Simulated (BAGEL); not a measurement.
# One shape, several levels: doublet BH2SClO−

Aim: a comparison of 4 runs (UHF/STO-3G, ROHF/6-31G*, ROHF/def2-SVPD, UHF/def2-SVPD) of doublet BH2SClO−. 

The calculation is run with BAGEL 1.2.2.

### 1 Starting point

BH2SClO−: 6 atoms, total charge -1, spin state doublet. SMILES of the parent species: `OB(S)Cl`. Geometry: relaxed at PBE0-D4/def2-TZVP. This is one conformer, not always the lowest. That shape belongs to the parent species and isn't relaxed for this state.

Bond lengths: O1–B2 1.348 Å, B2–S3 1.800 Å, B2–Cl4 1.770 Å, O1–H5 0.962 Å, S3–H6 1.344 Å. Angles: O1–B2–S3 121.5°, O1–B2–Cl4 120.9°, S3–B2–Cl4 117.6°, B2–O1–H5 113.2°, B2–S3–H6 94.9°.

### 2 The energy at UHF/STO-3G (density fitting with qzvpp-jkfit) (run 1)

job.json reads:

```json
{ "bagel" : [

{
  "title" : "molecule",
  "basis" : "sto-3g",
  "df_basis" : "qzvpp-jkfit",
  "angstrom" : "true",
  "geometry" : [
    { "atom" : "O", "xyz" : [       0.301700,       0.908000,      -0.627200 ] },
    { "atom" : "B", "xyz" : [      -0.232300,      -0.218400,      -0.112900 ] },
    { "atom" : "S", "xyz" : [       0.333000,      -0.896100,       1.455800 ] },
    { "atom" : "Cl", "xyz" : [      -1.520700,      -1.084000,      -0.964300 ] },
    { "atom" : "H", "xyz" : [      -0.088300,       1.162600,      -1.468700 ] },
    { "atom" : "H", "xyz" : [       1.248600,       0.063900,       1.671200 ] }
  ]
},

{ "title" : "uhf", "charge" : -1, "nopen" : 1 },

{ "title" : "print", "file" : "orbitals.molden", "orbitals" : "true" }

]}
```

Command:

```
BAGEL_NUM_THREADS=1 BAGEL job.json > job.out
```

The log of the run:

```text
* using 1 threads per process

  ===============================================================
  ===============================================================

  *** Geometry ***

  { "atom" : "O", "xyz" : [      0.570130,      1.715871,     -1.185236 ] },
  { "atom" : "B", "xyz" : [     -0.438983,     -0.412716,     -0.213350 ] },
  { "atom" : "S", "xyz" : [      0.629279,     -1.693384,      2.751063 ] },
  { "atom" : "Cl", "xyz" : [     -2.873707,     -2.048463,     -1.822263 ] },
  { "atom" : "H", "xyz" : [     -0.166863,      2.196996,     -2.775441 ] },
  { "atom" : "H", "xyz" : [      2.359512,      0.120753,      3.158110 ] },

  Number of auxiliary basis functions:      444

  Since a DF basis is specified, we compute 2- and 3-index integrals:
    o Being stored without compression. Storage requirement is 0.003 GB

  Number of basis functions:       30
  Number of electrons      :       48

    * METHOD: MOLECULE                             0.16

  *** Open-shell HF ***

  === Nuclear Repulsion ===
   185.6608348315

      * DIIS with orbital gradients will be used.

  === UHF iteration (sto-3g) ===
      0       -946.95755516          0.02666107           0.04
      1       -947.02177121          0.00494593           0.04
      2       -947.02498533          0.00137777           0.04
      3       -947.02538262          0.00034444           0.04
      4       -947.02546459          0.00008764           0.04
      5       -947.02548528          0.00002159           0.04
      6       -947.02548768          0.00000419           0.03
      7       -947.02548785          0.00000078           0.03
      8       -947.02548787          0.00000018           0.05
      9       -947.02548788          0.00000008           0.04
     10       -947.02548788          0.00000003           0.04
     11       -947.02548788          0.00000001           0.03
    * SCF iteration converged.

    * S^2 (UHF) is 0.7607

    * Permanent dipole moment:
           (   -0.156128,    -0.177125,    -0.021768) a.u.

    * METHOD: UHF                                  0.53

    * METHOD: PRINT                                0.00

  ===============================================================
```

Wall time 1.6 s (1 thread of Intel Xeon 6975P-C (Granite Rapids), shared host); peak memory 0.08 GiB.

### 3 The energy at ROHF/6-31G(d) (density fitting with qzvpp-jkfit, spherical functions) (run 2)

hf.json reads:

```json
{ "bagel": [

{
  "title": "molecule",
  "basis": "6-31gs.json",
  "df_basis": "qzvpp-jkfit",
  "angstrom": true,
  "geometry": [
    { "atom": "O", "xyz": [    0.301700,    0.908000,   -0.627200 ] },
    { "atom": "B", "xyz": [   -0.232300,   -0.218400,   -0.112900 ] },
    { "atom": "S", "xyz": [    0.333000,   -0.896100,    1.455800 ] },
    { "atom": "Cl", "xyz": [   -1.520700,   -1.084000,   -0.964300 ] },
    { "atom": "H", "xyz": [   -0.088300,    1.162600,   -1.468700 ] },
    { "atom": "H", "xyz": [    1.248600,    0.063900,    1.671200 ] }
  ]
},
{ "title": "rohf", "charge": -1, "nopen": 1 },
{ "title": "print", "file": "orbitals.molden", "orbitals": true }

]}
```

The basis set 6-31G* is read from a file made from the Basis Set Exchange's data (not shown).

Command:

```
BAGEL_NUM_THREADS=1 BAGEL hf.json > hf.out
```

The log of the run:

```text
* using 1 threads per process

  ===============================================================
  ===============================================================

  *** Geometry ***

  { "atom" : "O", "xyz" : [      0.570130,      1.715871,     -1.185236 ] },
  { "atom" : "B", "xyz" : [     -0.438983,     -0.412716,     -0.213350 ] },
  { "atom" : "S", "xyz" : [      0.629279,     -1.693384,      2.751063 ] },
  { "atom" : "Cl", "xyz" : [     -2.873707,     -2.048463,     -1.822263 ] },
  { "atom" : "H", "xyz" : [     -0.166863,      2.196996,     -2.775441 ] },
  { "atom" : "H", "xyz" : [      2.359512,      0.120753,      3.158110 ] },

  Number of auxiliary basis functions:      444

  Since a DF basis is specified, we compute 2- and 3-index integrals:
    o Being stored without compression. Storage requirement is 0.016 GB

  Number of basis functions:       68
  Number of electrons      :       48

    * METHOD: MOLECULE                             0.14

  *** Open-shell HF ***

  === Nuclear Repulsion ===
   185.6608348315

      * DIIS with orbital gradients will be used.

  === ROHF iteration (6-31gs.json) ===
      0       -957.51643932          0.04279340           0.09
      1       -957.65730478          0.02496943           0.09
      2       -957.69269594          0.01492413           0.10
      3       -957.71135113          0.00103913           0.10
      4       -957.71155331          0.00032515           0.10
      5       -957.71160147          0.00006951           0.10
      6       -957.71160778          0.00001855           0.08
      7       -957.71161106          0.00000870           0.08
      8       -957.71161157          0.00000238           0.08
      9       -957.71161197          0.00000073           0.08
     10       -957.71161213          0.00000035           0.08
     11       -957.71161216          0.00000019           0.08
     12       -957.71161217          0.00000014           0.08
     13       -957.71161217          0.00000009           0.07
     14       -957.71161217          0.00000004           0.08
     15       -957.71161217          0.00000002           0.08
     16       -957.71161217          0.00000001           0.07
    * SCF iteration converged.

    * S^2 (ROHF) is 0.7500

    * Permanent dipole moment:
           (   -0.010085,    -0.452766,     0.496904) a.u.

    * METHOD: ROHF                                 1.57

    * METHOD: PRINT                                0.01

  ===============================================================
```

Run time: 3.3 s. Hardware: 1 thread of Intel Xeon 6975P-C (Granite Rapids), shared host; peak memory 0.093 GiB.

Run 3 isn't shown in full; the table further down has it.

### 4 The energy at UHF/def2-SVPD (density fitting with qzvpp-jkfit) (run 4)

input.json reads:

```json
{ "bagel" : [

{
  "title" : "molecule",
  "basis" : "def2-svpd.json",
  "df_basis" : "qzvpp-jkfit",
  "angstrom" : true,
  "geometry" : [
    { "atom" : "O", "xyz" : [       0.301700,       0.908000,      -0.627200 ] },
    { "atom" : "B", "xyz" : [      -0.232300,      -0.218400,      -0.112900 ] },
    { "atom" : "S", "xyz" : [       0.333000,      -0.896100,       1.455800 ] },
    { "atom" : "Cl", "xyz" : [      -1.520700,      -1.084000,      -0.964300 ] },
    { "atom" : "H", "xyz" : [      -0.088300,       1.162600,      -1.468700 ] },
    { "atom" : "H", "xyz" : [       1.248600,       0.063900,       1.671200 ] }
  ]
},

{ "title" : "uhf", "charge" : -1, "nopen" : 1 },

{ "title" : "print", "file" : "orbitals.molden", "orbitals" : true }

]}
```

The basis set def2-SVPD is read from a file made from the Basis Set Exchange's data (not shown).

Command:

```
BAGEL_NUM_THREADS=1 BAGEL input.json > input.out
```

The log of the run:

```text
* using 1 threads per process

  ===============================================================
  ===============================================================

  *** Geometry ***

  { "atom" : "O", "xyz" : [      0.570130,      1.715871,     -1.185236 ] },
  { "atom" : "B", "xyz" : [     -0.438983,     -0.412716,     -0.213350 ] },
  { "atom" : "S", "xyz" : [      0.629279,     -1.693384,      2.751063 ] },
  { "atom" : "Cl", "xyz" : [     -2.873707,     -2.048463,     -1.822263 ] },
  { "atom" : "H", "xyz" : [     -0.166863,      2.196996,     -2.775441 ] },
  { "atom" : "H", "xyz" : [      2.359512,      0.120753,      3.158110 ] },

  Number of auxiliary basis functions:      444

  Since a DF basis is specified, we compute 2- and 3-index integrals:
    o Being stored without compression. Storage requirement is 0.045 GB

  Number of basis functions:      113
  Number of electrons      :       48

    * METHOD: MOLECULE                             0.27

  *** Open-shell HF ***

  === Nuclear Repulsion ===
   185.6608348315

      * DIIS with orbital gradients will be used.

  === UHF iteration (def2-svpd.json) ===
      0       -957.17665260          0.03847136           0.28
      1       -957.34862293          0.03007384           0.33
      2       -957.40953983          0.01822235           0.27
      3       -957.45435072          0.00139823           0.17
      4       -957.45506089          0.00046673           0.16
      5       -957.45519345          0.00012485           0.16
      6       -957.45525502          0.00007695           0.19
      7       -957.45528316          0.00005474           0.20
      8       -957.45530032          0.00003632           0.21
      9       -957.45530992          0.00002016           0.22
[... 20 lines of this table left out ...]
     30       -957.45531014          0.00000004           0.20
     31       -957.45531014          0.00000002           0.21
     32       -957.45531014          0.00000001           0.20
     33       -957.45531014          0.00000001           0.14
    * SCF iteration converged.

    * S^2 (UHF) is 0.7652

    * Permanent dipole moment:
           (    0.049457,    -0.536406,     0.674768) a.u.

    * METHOD: UHF                                  6.74

    * METHOD: PRINT                                0.02

  ===============================================================
```

It took 8.1 s on 1 thread of Intel Xeon 6975P-C (Granite Rapids), shared host; peak memory 0.14 GiB.

### 5 The series

```tsv
run	level	energy (Eh)	⟨S²⟩	wall time
1	UHF/STO-3G (density fitting with qzvpp-jkfit)	-947.025488	0.761	1.6 s
2	ROHF/6-31G* (density fitting with qzvpp-jkfit, spherical functions)	-957.711612	0.750	3.3 s
3	ROHF/def2-SVPD (density fitting with qzvpp-jkfit)	-957.451267	0.750	6 s
4	UHF/def2-SVPD (density fitting with qzvpp-jkfit)	-957.455310	0.765	8.1 s
```

### 6 What came out

| quantity | value |
| --- | --- |
| run 4: total energy | -957.45531 Eh |
| run 4: ⟨S²⟩ | 0.765 |

**Reading.** In run 1 the basis is minimal, so dipoles, gaps and forces are rough. All runs together took 19 s, the longest 8.1 s.
